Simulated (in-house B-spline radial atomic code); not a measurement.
# Bh⁵⁸⁺: ionisation energy by several methods

Wanted: one ionisation energy, Bh⁵⁸⁺ to configuration [Kr] 4d10 4f2, up the ladder of functionals.

Program: in-house B-spline radial atomic code version 1. Level of theory: scalar-relativistic (X2C), several functionals, spin-polarised, exact exchange averaged over the configuration; spherical all-electron atom at the radial basis limit. These are calculated values, not measurements, unless marked.

## Step 1: The atom as given

| Property | Result |
| --- | --- |
| element | bohrium (Z = 107) |
| charge | +58 |
| electrons | 49 |
| configuration | [Kr] 4d10 4f3 |
| nucleus | Fermi, rms radius 5.973 fm |

The outer shells:

[Kr] 4d10 4f3
```
[Kr] core
4d [↑↓][↑↓][↑↓][↑↓][↑↓]
4f [↑ ][↑ ][↑ ][  ][  ][  ][  ]
```

Where spins are not typed, each open shell is filled with up spins first.

The configuration is taken from the isoelectronic series, and need not be the lowest at this charge.

## Step 2: BHandHLYP, a global hybrid

Settings of the run:

```ini
Z = 107
electrons = 49.0
configuration = [Kr] 4d10 4f3
hamiltonian = x2c
method = bhandhlyp
spin_polarised = True
nucleus = fermi
rms_radius = 5.973322202599964
mass_number = 270
atomic_mass = 270.133366
speed_of_light = 137.035999084
exact_exchange = averaged over the configuration
```

Launch:

```
> python run_scf.py task.json out
```

One command runs all members of the session, one after another, from task.json.

The program writes no log. Results of the run, from its result record (rounded, main fields):

```text
{
  "status": "converged",
  "scf [iteration, energy, orbital gradient]": [
    [1, -38919.8139055, 12.5],
    [2, -39074.4352117, 1.65],
    [3, -39079.5358008, 0.655],
    [4, -39080.3672308, 0.261],
    [5, -39080.5207561, 0.0519],
    [6, -39080.5271179, 0.000539],
    [7, -39080.5271186, 1.21e-05],
    [8, -39080.5271186, 3.21e-07]
  ],
  "energy [hartree]": {"total": -39080.5271185, "kinetic": 54044.5483591, "nuclear": -100636.484841, "coulomb": 8032.4902006, "exact_exchange": -255.775829264, "xc": -265.305007687},
  "orbitals [hartree, bohr; first row names the columns]": [
    ["name", "occ", "eps", "<r>", "<r^2>", "<1/r>", "r_max"],
    ["1s up", 1.0, -6339.7069, 0.0096511, 0.0001399, 204.15, 0.0047939],
    ["1s down", 1.0, -6339.7078, 0.0096511, 0.0001399, 204.15, 0.0047939],
    ["2s up", 1.0, -1354.0663, 0.043594, 0.0023326, 50.411, 0.037189],
    ["2s down", 1.0, -1354.0525, 0.043592, 0.0023324, 50.412, 0.037188],
    ["2p up", 3.0, -1088.8449, 0.042963, 0.0022902, 30.699, 0.032718],
    ["2p down", 3.0, -1088.8285, 0.04296, 0.0022899, 30.7, 0.032717],
    ["3s up", 1.0, -440.00704, 0.11496, 0.0153, 17.226, 0.10755],
    ["3s down", 1.0, -439.68896, 0.11489, 0.015283, 17.239, 0.10752],
    ["3p up", 3.0, -367.74434, 0.12185, 0.017357, 12.119, 0.11324],
    ["3p down", 3.0, -367.36059, 0.12176, 0.01733, 12.129, 0.11319],
    ["3d up", 5.0, -314.28984, 0.11322, 0.014938, 10.552, 0.093999],
    ["3d down", 5.0, -313.90061, 0.11308, 0.014897, 10.563, 0.093918],
    ["4s up", 1.0, -192.70099, 0.23785, 0.063994, 7.5346, 0.23308],
    ["4s down", 1.0, -192.24504, 0.23801, 0.064072, 7.5226, 0.23312],
    ["4p up", 3.0, -167.27903, 0.25639, 0.07474, 5.7942, 0.25188],
    ["4p down", 3.0, -166.85054, 0.25665, 0.074875, 5.7831, 0.25196],
    ["4d up", 5.0, -146.26696, 0.25979, 0.077383, 5.1459, 0.25182],
    ["4d down", 5.0, -145.76618, 0.26021, 0.077606, 5.1325, 0.25195],
    ["4f up", 3.0, -129.67261, 0.23901, 0.064635, 4.8085, 0.20626]
  ],
  "sum_r [bohr^k]": {"-1": 1021.709, "1": 7.788401, "2": 1.84827},
  "radius_at_0.001 [bohr]": 0.7704,
  "radius_enclosing_fraction [bohr]": {"0.5": 0.1323, "0.9": 0.3168, "0.99": 0.4478},
  "slater [hartree]": {
    "F0(4d up,4d up)": 3.4531,
    "F2(4d up,4d up)": 1.7451,
    "F4(4d up,4d up)": 1.188,
    "F0(4d up,4d down)": 3.4503,
    "F2(4d up,4d down)": 1.7446,
    "F4(4d up,4d down)": 1.1878,
    "F0(4d up,4f up)": 3.5669,
    "F2(4d up,4f up)": 1.7637,
    "F4(4d up,4f up)": 1.1419,
    "G1(4d up,4f up)": 1.7317,
    "G3(4d up,4f up)": 1.2196,
    "G5(4d up,4f up)": 0.90364,
    "F0(4d down,4d down)": 3.4474,
    "F2(4d down,4d down)": 1.7442,
    "F4(4d down,4d down)": 1.1875,
    "F0(4d down,4f up)": 3.5639,
    "F2(4d down,4f up)": 1.763,
    "F4(4d down,4f up)": 1.1416,
    "F0(4f up,4f up)": 3.7817,
    "F2(4f up,4f up)": 2.0426,
    "F4(4f up,4f up)": 1.3437,
    "F6(4f up,4f up)": 0.9868
  },
  "ionisation_energy [hartree]": 130.493077
}
```

Wall time 0.61 s (1 thread, shared host).

The run also solves the next ion with the same method; the record keeps the difference, ionisation_energy. radius_at_0.001 is where the density falls to 0.001 electrons per bohr³.

Radial density 4πr²n(r) and radial functions P(r) = rR(r):

```tsv
r (bohr)	4πr²n	4d down	4f up
0.000950	85.06	0.0002	0.0000
0.00136	111.5	0.0004	0.0000
0.00196	140.8	0.0010	0.0000
0.00281	167.4	0.0025	0.0000
0.00403	183.9	0.0060	0.0000
0.00579	182.3	0.0148	0.0002
0.00831	161.8	0.0358	0.0006
0.0119	140.8	0.0837	0.0022
0.0171	151.6	0.1890	0.0078
0.0246	199.3	0.3991	0.0260
0.0352	219.8	0.7494	0.0798
0.0506	180.6	1.1993	0.2268
0.0726	185.6	1.4448	0.5623
0.104	203.0	0.9338	1.1620
0.150	116.8	-0.5961	1.8991
0.215	113.0	-2.0555	2.2087
0.308	78.10	-1.9677	1.6379
0.442	10.88	-0.7898	0.6451
0.635	0.1875	-0.1097	0.1019
0.911	0.0002114	-0.0037	0.0044
```

Clear maxima of the radial density (full grid of the record): 0.0048, 0.035, 0.087, 0.21 bohr.

X-ray form factor of the spherical density:

```tsv
sinθ/λ (1/Å)	f (electrons)
0	49.000
0.1	48.864
0.2	48.460
0.3	47.797
0.4	46.892
0.6	44.446
0.8	41.345
1	37.848
1.4	30.676
1.8	24.512
2.5	17.644
4	11.617
6	6.701
```

## Step 3: PBE0, a global hybrid

Changes to the settings of step 2:

```diff
@@ -4,3 +4,3 @@
 hamiltonian = x2c
-method = bhandhlyp
+method = pbe0
 spin_polarised = True
```

From the record:

```text
{
  "status": "converged",
  "iterations": 8,
  "energy [hartree]": {"total": -39081.4223558, "kinetic": 54055.9108885, "nuclear": -100647.874107, "coulomb": 8033.47214381, "exact_exchange": -127.885617253, "xc": -395.04566354},
  "orbitals [hartree, bohr; first row names the columns]": [
    ["name", "occ", "eps", "<r>"],
    ["1s up", 1.0, -6328.773, 0.0096526],
    ["1s down", 1.0, -6328.7737, 0.0096526],
    ["2s up", 1.0, -1349.9462, 0.0436],
    ["2s down", 1.0, -1349.9353, 0.043599],
    ["2p up", 3.0, -1085.5207, 0.042964],
    ["2p down", 3.0, -1085.508, 0.042962],
    ["3s up", 1.0, -438.02079, 0.11499],
    ["3s down", 1.0, -437.74363, 0.11493],
    ["3p up", 3.0, -366.12903, 0.12189],
    ["3p down", 3.0, -365.80318, 0.1218],
    ["3d up", 5.0, -313.02678, 0.11324],
    ["3d down", 5.0, -312.72525, 0.11313],
    ["4s up", 1.0, -191.76525, 0.23774],
    ["4s down", 1.0, -191.36871, 0.2379],
    ["4p up", 3.0, -166.51142, 0.25642],
    ["4p down", 3.0, -166.14892, 0.25665],
    ["4d up", 5.0, -145.74299, 0.25975],
    ["4d down", 5.0, -145.34518, 0.2601],
    ["4f up", 3.0, -129.22257, 0.23896]
  ],
  "sum_r [bohr^k]": {"-1": 1021.863, "1": 7.788135, "2": 1.84807},
  "ionisation_energy [hartree]": 130.499703
}
```

Run time: 0.41 s. Hardware: 1 thread, shared host.

## Step 4: HSE06, a range-separated hybrid

Changes to the settings of step 3:

```diff
@@ -4,3 +4,3 @@
 hamiltonian = x2c
-method = pbe0
+method = hse06
 spin_polarised = True
```

From the record:

```text
{
  "status": "converged",
  "iterations": 8,
  "energy [hartree]": {"total": -39081.3360934, "kinetic": 54056.9306003, "nuclear": -100648.693664, "coulomb": 8033.30334443, "exact_exchange": -127.156896998, "xc": -395.719477416},
  "orbitals [hartree, bohr; first row names the columns]": [
    ["name", "occ", "eps", "<r>"],
    ["1s up", 1.0, -6328.9451, 0.0096521],
    ["1s down", 1.0, -6328.9458, 0.0096521],
    ["2s up", 1.0, -1349.9286, 0.043599],
    ["2s down", 1.0, -1349.9184, 0.043598],
    ["2p up", 3.0, -1085.4503, 0.042964],
    ["2p down", 3.0, -1085.4384, 0.042962],
    ["3s up", 1.0, -438.00833, 0.11498],
    ["3s down", 1.0, -437.73181, 0.11492],
    ["3p up", 3.0, -366.09878, 0.12188],
    ["3p down", 3.0, -365.77191, 0.1218],
    ["3d up", 5.0, -312.9903, 0.11324],
    ["3d down", 5.0, -312.68912, 0.11313],
    ["4s up", 1.0, -191.75267, 0.23775],
    ["4s down", 1.0, -191.3535, 0.23791],
    ["4p up", 3.0, -166.49623, 0.25642],
    ["4p down", 3.0, -166.13302, 0.25666],
    ["4d up", 5.0, -145.72189, 0.25976],
    ["4d down", 5.0, -145.32259, 0.26013],
    ["4f up", 3.0, -129.19663, 0.23899]
  ],
  "sum_r [bohr^k]": {"-1": 1021.877, "1": 7.7884, "2": 1.848204},
  "ionisation_energy [hartree]": 130.488542
}
```

It took 0.97 s on 1 thread, shared host.

## Step 5: All methods side by side

| method | rung | total energy (hartree) | ΔSCF (eV) | −ε highest (eV) |
| --- | --- | --- | --- | --- |
| BHandHLYP | global hybrid | -39080.5271 | 3550.90 | 3528.57 (4f up) |
| PBE0 | global hybrid | -39081.4224 | 3551.08 | 3516.33 (4f up) |
| HSE06 | range-separated hybrid | -39081.3361 | 3550.77 | 3515.62 (4f up) |

For the ionisation energy the methods span 0.30 eV, from HSE06 (3550.77 eV) to PBE0 (3551.08 eV), which is 0.0086 % of the mean. No tabulated value is at hand. Relativistic terms that a run leaves out are large in so heavy an atom.

What each method cost (CPU seconds, one thread, shared host; runs marked * also made radial tables):

| method | CPU time |
| --- | --- |
| PBE0 | 0.41 s |
| BHandHLYP* | 0.6 s |
| HSE06 | 0.97 s |
